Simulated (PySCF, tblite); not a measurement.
**C₆H₁₀BP: geometry, infrared bands and NMR shifts**

Wanted: the infrared bands and NMR shifts of C₆H₁₀BP (`C#C/C(C=C)=C\[BH2-][PH3+]`), by calculation.

The runs use tblite 0.8.0 and PySCF 2.14.0, with density-fitted response routines of our own; the level of theory stands in each step. All values are computed, except where a source is named. Atoms are numbered from 0 throughout.

### 1 The molecule as given

18 atoms, charge 0, multiplicity 1; geometry from: force field or distance geometry start.

Bonds of the start (Å): C0–C1 1.22, C1–C2 1.44, C2–C3 1.44, C3–C4 1.32, C2–C5 1.33, C5–B6 1.56, B6–P7 1.89, C0–H8 1.06, C3–H9 1.08, C4–H10 1.09, C4–H11 1.06, C5–H12 1.08, B6–H13 1.19, B6–H14 1.18, P7–H15 1.42, P7–H16 1.42, P7–H17 1.40.

### 2 Optimising the geometry with GFN2-xTB

Job settings and geometry (Å):

```
{"job": {"kind": "relax", "xc": "GFN2-xTB", "basis": "xTB"}, "charge": 0, "multiplicity": 1}
C      1.034200     1.843000     1.747700
C      0.940700     0.927200     0.946400
C      0.867700    -0.160200     0.002000
C      2.071900    -0.530400    -0.702300
C      3.195600     0.106900    -0.417500
C     -0.320900    -0.720300    -0.182600
B     -1.618300    -0.290500     0.574700
P     -2.977600    -0.287700    -0.742300
H      1.094400     2.640300     2.450300
H      2.015600    -1.346400    -1.409300
H      4.073200    -0.223900    -0.977800
H      3.204900     0.897400     0.294200
H     -0.375800    -1.531000    -0.894100
H     -1.817800    -1.110900     1.413300
H     -1.488900     0.771700     1.083300
H     -4.166300    -0.702400    -0.095800
H     -2.614700    -1.235700    -1.730100
H     -3.126700     0.959400    -1.371700
```

Launch:

```bash
$ OMP_NUM_THREADS=1 python probes_run.py task.json out
```

One launch serves the whole session: the jobs run in the order shown.

The program printed:

```text
step      E/eV     max force
  0    -585.73898    1.687
  1    -585.83299    3.899
  2    -585.99590    1.883
  3    -586.13481    1.036
  4    -586.23995    0.667
  5    -586.28088    0.802
  6    -586.30811    0.415
  7    -586.33567    0.557
  8    -586.36595    0.483
  9    -586.38770    0.352
 10    -586.40137    0.365
 11    -586.41276    0.282
 12    -586.42275    0.292
 13    -586.42874    0.200
 14    -586.43231    0.153
 15    -586.43586    0.167
 16    -586.44042    0.230
 17    -586.44504    0.225
 18    -586.44883    0.170
 19    -586.45251    0.200
 20    -586.45683    0.211
 21    -586.46148    0.223
 22    -586.46546    0.145
 23    -586.46845    0.139
 24    -586.47135    0.138
 25    -586.47483    0.198
 26    -586.47822    0.185
 27    -586.48067    0.113
 28    -586.48230    0.110
 29    -586.48365    0.115
 30    -586.48503    0.110
 31    -586.48626    0.091
 32    -586.48717    0.083
 33    -586.48792    0.068
 34    -586.48862    0.072
 35    -586.48921    0.054
 36    -586.48966    0.051
 37    -586.49004    0.062
 38    -586.49054    0.060
 39    -586.49127    0.072
 40    -586.49219    0.076
 41    -586.49312    0.087
 42    -586.49402    0.097
 43    -586.49493    0.089
 44    -586.49582    0.085
 45    -586.49656    0.068
 46    -586.49707    0.054
 47    -586.49748    0.058
 48    -586.49794    0.085
 49    -586.49848    0.084
 50    -586.49896    0.050
 51    -586.49924    0.030
 52    -586.49939    0.029
 53    -586.49952    0.032
 54    -586.49972    0.042
 55    -586.49997    0.045
 56    -586.50024    0.046
 57    -586.50049    0.040
 58    -586.50077    0.062
 59    -586.50117    0.091
 60    -586.50174    0.096
 61    -586.50237    0.061
 62    -586.50287    0.046
 63    -586.50321    0.039
 64    -586.50350    0.056
 65    -586.50380    0.049
 66    -586.50409    0.050
 67    -586.50436    0.047
 68    -586.50461    0.048
 69    -586.50484    0.045
 70    -586.50498    0.026
 71    -586.50508    0.029
 72    -586.50520    0.031
 73    -586.50535    0.030
 74    -586.50552    0.031
 75    -586.50566    0.028
 76    -586.50578    0.025
 77    -586.50590    0.029
 78    -586.50604    0.025
 79    -586.50615    0.021
 80    -586.50623    0.020
 81    -586.50630    0.024
 82    -586.50643    0.032
 83    -586.50667    0.042
 84    -586.50702    0.051
 85    -586.50738    0.049
 86    -586.50766    0.038
 87    -586.50789    0.031
 88    -586.50813    0.036
 89    -586.50838    0.033
 90    -586.50857    0.028
 91    -586.50870    0.037
 92    -586.50882    0.027
 93    -586.50895    0.029
 94    -586.50906    0.027
 95    -586.50919    0.032
 96    -586.50937    0.034
 97    -586.50967    0.043
 98    -586.51009    0.056
 99    -586.51058    0.053
100    -586.51110    0.050
101    -586.51160    0.044
102    -586.51212    0.048
103    -586.51270    0.051
104    -586.51326    0.081
105    -586.51351    0.250
106    -586.51418    0.059
107    -586.51461    0.183
108    -586.51570    0.163
109    -586.51738    0.089
110    -586.51870    0.129
111    -586.51943    0.146
112    -586.52008    0.102
113    -586.52071    0.099
114    -586.52123    0.104
115    -586.52248    0.109
116    -586.52422    0.123
117    -586.52549    0.147
118    -586.52664    0.074
119    -586.52718    0.068
120    -586.52780    0.071
121    -586.52873    0.058
122    -586.53009    0.081
123    -586.53117    0.127
124    -586.53242    0.117
125    -586.53344    0.091
126    -586.53445    0.045
127    -586.53481    0.044
128    -586.53536    0.078
129    -586.53570    0.052
130    -586.53612    0.053
131    -586.53655    0.047
132    -586.53680    0.050
133    -586.53714    0.050
134    -586.53793    0.067
135    -586.53856    0.096
136    -586.53977    0.097
137    -586.54138    0.127
138    -586.54335    0.119
139    -586.54465    0.140
140    -586.54639    0.100
141    -586.54750    0.148
142    -586.54942    0.098
143    -586.55070    0.097
144    -586.55242    0.142
145    -586.55385    0.097
146    -586.55537    0.165
147    -586.55686    0.093
148    -586.55815    0.082
149    -586.55905    0.094
150    -586.55986    0.076
151    -586.56118    0.100
152    -586.56305    0.080
153    -586.56529    0.135
154    -586.56815    0.150
155    -586.57101    0.150
156    -586.57299    0.108
157    -586.57425    0.112
158    -586.57532    0.075
159    -586.57666    0.088
160    -586.57774    0.071
161    -586.57869    0.196
162    -586.57934    0.092
163    -586.58036    0.062
164    -586.58122    0.056
165    -586.58189    0.062
166    -586.58234    0.049
167    -586.58276    0.043
168    -586.58319    0.042
169    -586.58357    0.038
170    -586.58394    0.049
171    -586.58439    0.058
172    -586.58479    0.039
173    -586.58498    0.019
174    -586.58504    0.016
175    -586.58509    0.023
176    -586.58514    0.016
177    -586.58518    0.012
178    -586.58523    0.012
179    -586.58526    0.012
180    -586.58529    0.010
181    -586.58531    0.010
```

Step by step: (not every step is listed)

| step | energy from step 0 (eV) | largest force (eV/Å) |
| --- | --- | --- |
| 0 | 0.0000 | 1.6866 |
| 1 | -0.0940 | 3.8988 |
| 2 | -0.2569 | 1.8828 |
| 3 | -0.3958 | 1.0365 |
| 4 | -0.5010 | 0.6672 |
| 5 | -0.5419 | 0.8021 |
| 6 | -0.5691 | 0.4152 |
| 7 | -0.5967 | 0.5570 |
| 8 | -0.6270 | 0.4829 |
| 24 | -0.7324 | 0.1384 |
| 40 | -0.7532 | 0.0761 |
| 56 | -0.7613 | 0.0457 |
| 72 | -0.7662 | 0.0309 |
| 88 | -0.7692 | 0.0357 |
| 104 | -0.7743 | 0.0813 |
| 120 | -0.7888 | 0.0712 |
| 136 | -0.8008 | 0.0973 |
| 152 | -0.8241 | 0.0803 |
| 168 | -0.8442 | 0.0423 |
| 176 | -0.8462 | 0.0160 |
| 177 | -0.8462 | 0.0119 |
| 178 | -0.8463 | 0.0121 |
| 179 | -0.8463 | 0.0122 |
| 180 | -0.8463 | 0.0103 |
| 181 | -0.8463 | 0.0099 |

Close pairs (by a distance rule), those that changed most:

| bond | before (Å) | after (Å) | change (Å) |
| --- | --- | --- | --- |
| C5–B6 | 1.563 | 1.605 | +0.043 |
| B6–P7 | 1.893 | 1.925 | +0.033 |
| P7–H16 | 1.416 | 1.384 | -0.033 |
| P7–H17 | 1.405 | 1.379 | -0.026 |
| P7–H15 | 1.415 | 1.390 | -0.025 |
| C2–C5 | 1.327 | 1.350 | +0.023 |
| C1–C2 | 1.442 | 1.420 | -0.022 |
| C0–C1 | 1.220 | 1.202 | -0.019 |

The next job starts from the end point, and lists it.

### 3 Infrared spectrum with GFN2-xTB

Job settings and geometry (Å):

```
{"job": {"kind": "ir", "xc": "GFN2-xTB", "basis": "xTB"}, "charge": 0, "multiplicity": 1}
C      0.458343     2.060439     1.060903
C      0.597452     0.952388     0.616722
C      0.769680    -0.351389     0.081218
C      2.056084    -0.655148    -0.533633
C      3.048821     0.213613    -0.687280
C     -0.231492    -1.253805     0.162323
B     -1.660599    -1.004043     0.849998
P     -2.443523     0.218070    -0.414873
H      0.343119     3.017903     1.475148
H      2.166456    -1.675319    -0.881344
H      3.979361    -0.065371    -1.151449
H      2.961084     1.233896    -0.351658
H     -0.016709    -2.229479    -0.263477
H     -2.372807    -1.959124     0.862897
H     -1.618204    -0.419165     1.886554
H     -3.700508     0.798827    -0.291240
H     -2.602405    -0.241336    -1.710564
H     -1.742912     1.365360    -0.721902
```

The program printed:

```text
mode    cm-1     km/mol
  1      49.3      5.58
  2      74.8      1.40
  3     108.4      5.86
  4     130.4      4.92
  5     160.3      0.44
  6     206.9      4.05
  7     214.7      4.93
  8     225.3      7.16
  9     329.9      7.89
 10     339.9      2.14
 11     400.2      8.52
 12     454.9      3.45
 13     473.1      1.39
 14     541.6      1.73
 15     586.9      2.88
 16     625.2     10.36
 17     671.2     20.97
 18     711.5      2.98
 19     717.7      2.19
 20     791.0      3.90
 21     839.0      2.75
 22     880.2     11.26
 23     916.0      9.01
 24     933.7     58.01
 25     975.3    203.41
 26    1006.3      9.42
 27    1010.9     17.22
 28    1056.7     68.52
 29    1104.4     33.26
 30    1110.0     26.52
 31    1176.3      4.56
 32    1182.3     50.78
 33    1290.0      3.68
 34    1332.6      0.51
 35    1405.3      1.29
 36    1584.8      0.26
 37    1664.4      8.84
 38    2243.9      3.13
 39    2306.6    268.12
 40    2369.3    144.19
 41    2411.1     97.41
 42    2441.1    128.48
 43    2446.0    136.93
 44    3014.1     57.22
 45    3045.5     54.66
 46    3101.7     17.90
 47    3127.8     58.47
 48    3386.8      0.89
```

The strongest bands and the atoms that carry them (share of the mass-weighted mode):

| cm⁻¹ | km/mol | atoms |
| --- | --- | --- |
| 975 | 203.4 | H13 36 %, B6 24 % |
| 1057 | 68.5 | H17 31 %, H15 23 %, H16 20 % |
| 2307 | 268.1 | H15 95 % |
| 2369 | 144.2 | H16 94 % |
| 2411 | 97.4 | H17 95 % |
| 2441 | 128.5 | H14 54 %, H13 36 % |
| 2446 | 136.9 | H13 57 %, H14 39 % |
| 3128 | 58.5 | H10 51 %, H11 38 % |

### 4 Nuclear shieldings: PBE0/pcSseg-1

Settings changed since step 3:

```diff
@@ -1,2 +1,2 @@
-{"job": {"kind": "ir", "xc": "GFN2-xTB", "basis": "xTB"}, "charge": 0, "multiplicity": 1}
+{"job": {"kind": "nmr", "xc": "PBE0", "basis": "pcSseg-1"}, "charge": 0, "multiplicity": 1}
 C      0.458343     2.060439     1.060903
```

Method: GIAO PBE0/pcSseg-1 NMR shielding, non-relativistic, gas phase.

The program printed:

```text
coarse grid: 15432 points
cycle   1  E = -600.0973198145  dE =  1.045e+00  |g| = 4.980e-01  |ddm| = 4.037e+00
cycle   2  E = -600.0928167272  dE =  4.503e-03  |g| = 5.131e-01  |ddm| = 1.415e+00
cycle   3  E = -600.1692356026  dE = -7.642e-02  |g| = 1.445e-01  |ddm| = 7.649e-01
cycle   4  E = -600.1742956228  dE = -5.060e-03  |g| = 4.775e-02  |ddm| = 1.669e-01
cycle   5  E = -600.1748090337  dE = -5.134e-04  |g| = 2.030e-02  |ddm| = 5.294e-02
cycle   6  E = -600.1749080218  dE = -9.899e-05  |g| = 5.337e-03  |ddm| = 2.154e-02
cycle   7  E = -600.1749147962  dE = -6.774e-06  |g| = 1.538e-03  |ddm| = 6.735e-03
final grid: 144104 points
cycle   8  E = -600.2241738545  dE = -4.332e-05  |g| = 7.306e-03  |ddm| = 6.555e-02
cycle   9  E = -600.2241683132  dE =  5.541e-06  |g| = 8.668e-03  |ddm| = 1.875e-02
cycle  10  E = -600.2241875079  dE = -1.919e-05  |g| = 2.674e-03  |ddm| = 1.058e-02
cycle  11  E = -600.2241892424  dE = -1.734e-06  |g| = 3.100e-04  |ddm| = 2.100e-03
cycle  12  E = -600.2241892547  dE = -1.228e-08  |g| = 2.151e-04  |ddm| = 4.263e-04
cycle  13  E = -600.2241892672  dE = -1.254e-08  |g| = 4.387e-05  |ddm| = 2.435e-04
cycle  14  E = -600.2241892677  dE = -4.939e-10  |g| = 1.888e-05  |ddm| = 6.691e-05
converged SCF energy = -600.2241892677

GIAO shielding tensors (ppm)
atom      isotropic    diamagn.    paramagn.     s11        s22        s33       span
  0 C       90.325     261.703    -171.378     30.908     51.721    188.346    157.438
  1 C      100.136     253.480    -153.344      2.080      4.132    294.195    292.115
  2 C       47.151     258.074    -210.923    -63.717     64.968    140.200    203.917
  3 C       40.455     249.441    -208.986    -70.548     50.897    141.015    211.563
  4 C       66.003     254.595    -188.592    -39.217     69.205    168.022    207.239
  5 C       23.959     253.818    -229.859    -96.468      4.225    164.120    260.588
  6 B      143.995     187.772     -43.778    137.943    139.724    154.317     16.375
  7 P      504.877     967.068    -462.191    480.592    486.474    547.566     66.974
  8 H       28.530      35.277      -6.746     24.484     25.509     35.599     11.115
  9 H       25.178      31.146      -5.968     23.258     23.607     28.669      5.412
 10 H       26.315      27.150      -0.835     24.597     25.220     29.128      4.531
 11 H       25.709      31.818      -6.109     23.364     23.723     30.040      6.676
 12 H       24.537      32.989      -8.451     20.953     24.081     28.577      7.624
 13 H       29.870      29.022       0.848     26.458     28.618     34.534      8.077
 14 H       29.276      28.036       1.240     26.765     28.426     32.637      5.872
 15 H       28.011      28.178      -0.167     23.606     23.994     36.434     12.828
 16 H       28.467      29.714      -1.247     24.426     25.305     35.668     11.242
 17 H       27.262      31.036      -3.774     21.324     27.015     33.448     12.124
```

Wall time 59 s (1 thread of Arm Neoverse N1, shared host); peak memory 0.85 GiB.

Shifts follow as δ = σ(reference) − σ, with reference shieldings (ppm) from runs at the same level and on the same kind of geometry: ¹H TMS 31.72, ¹³C TMS 186.9, ³¹P H3PO4 318.4, ¹¹B BF3·OEt2 100.1. The references are single molecules in the gas phase, so shifts against H2O, NH3, PH3, H3PO4 or CFCl3 are not on the usual liquid scales and can be off by tens of ppm. Atoms listed in one row are averaged.

| atoms | environment | σ (ppm) | δ (ppm) | δ scaled to CDCl3 |
| --- | --- | --- | --- | --- |
| C5 | alkene CH | 24.0 | 163.0 | 157.1 |
| C3 | alkene CH | 40.5 | 146.5 | 141.0 |
| C2 | fully substituted alkene carbon | 47.2 | 139.8 | 134.5 |
| C4 | terminal =CH2 carbon | 66.0 | 120.9 | 116.1 |
| C0 | terminal alkyne carbon | 90.3 | 96.6 | 92.4 |
| C1 | alkyne carbon | 100.1 | 86.8 | 82.8 |
| H12 | hydrogen on an alkene CH | 24.54 | 7.18 | 6.87 |
| H9 | hydrogen on an alkene CH | 25.18 | 6.54 | 6.27 |
| H11 | hydrogen on a terminal =CH2 carbon | 25.71 | 6.01 | 5.77 |
| H10 | hydrogen on a terminal =CH2 carbon | 26.32 | 5.40 | 5.20 |
| H15, H16, H17 | hydrogen on a phosphorus bonded to B | 27.91 | 3.80 | – |
| H8 | hydrogen on a terminal alkyne carbon | 28.53 | 3.19 | 3.11 |
| H13, H14 | hydrogen on a boron bonded to C, P | 29.57 | 2.14 | – |
| B6 | boron bonded to C, P, 2 H | 144.0 | -43.9 | – |
| P7 | phosphorus bonded to B, 3 H | 504.9 | -186.5 | – |

The scaled column applies a straight-line fit of computed shieldings to shifts measured in CDCl3 (root-mean-square error 0.16 ppm for H, 1.9 ppm for C).

The run also stored atomic charges by several schemes (e):

| atoms | Mulliken | IAO | Hirshfeld | ESP fit |
| --- | --- | --- | --- | --- |
| C0 | -0.39 | -0.26 | -0.11 | -0.49 |
| C1 | 0.36 | -0.02 | -0.02 | 0.18 |
| C2 | -0.29 | -0.03 | -0.01 | -0.04 |
| C3 | -0.11 | -0.13 | -0.05 | -0.15 |
| C4 | -0.11 | -0.32 | -0.10 | -0.40 |
| C5 | -0.22 | -0.21 | -0.09 | -0.17 |
| B6 | -0.14 | -0.47 | -0.10 | 0.00 |
| P7 | 0.09 | 0.59 | 0.31 | 0.29 |

Mayer bond orders: C0–C1 2.37, C1–C2 0.98, C2–C3 1.13, C3–C4 1.93, C2–C5 1.72, C5–B6 0.88, B6–P7 0.72.

### 5 Outcome

| quantity | value |
| --- | --- |
| strongest single infrared mode (GFN2-xTB) | 2307 cm⁻¹, 268 km/mol |
| zero-point energy (GFN2-xTB) | 81.7 kcal/mol |
| ¹³C shifts against TMS (PBE0/pcSseg-1) | 163.0, 146.5, 139.8, 120.9, 96.6, 86.8 ppm |
| ¹H shifts against TMS (PBE0/pcSseg-1, means over atoms taken as alike) | 7.18, 6.54, 6.01, 5.40, 3.80, 3.19, 2.14 ppm |
| ¹¹B shifts against BF3·OEt2 (PBE0/pcSseg-1) | -43.9 ppm |
| ³¹P shifts against H3PO4 (PBE0/pcSseg-1) | -186.5 ppm |

What this shows: Relaxing lowered the energy by 0.846 eV in 181 steps; the close pair that moved most is C5–B6, from 1.563 to 1.605 Å. All 48 modes are real, so the xTB geometry is a minimum. The strongest single mode, at 2307 cm⁻¹, moves mainly H15. GFN2-xTB is a fitted tight-binding method: band positions and strengths are rough. Its intensities can rank the bands wrongly. At PBE0/pcSseg-1: Shielding is most anisotropic at C1 (span 292 ppm, paramagnetic term -153 ppm).
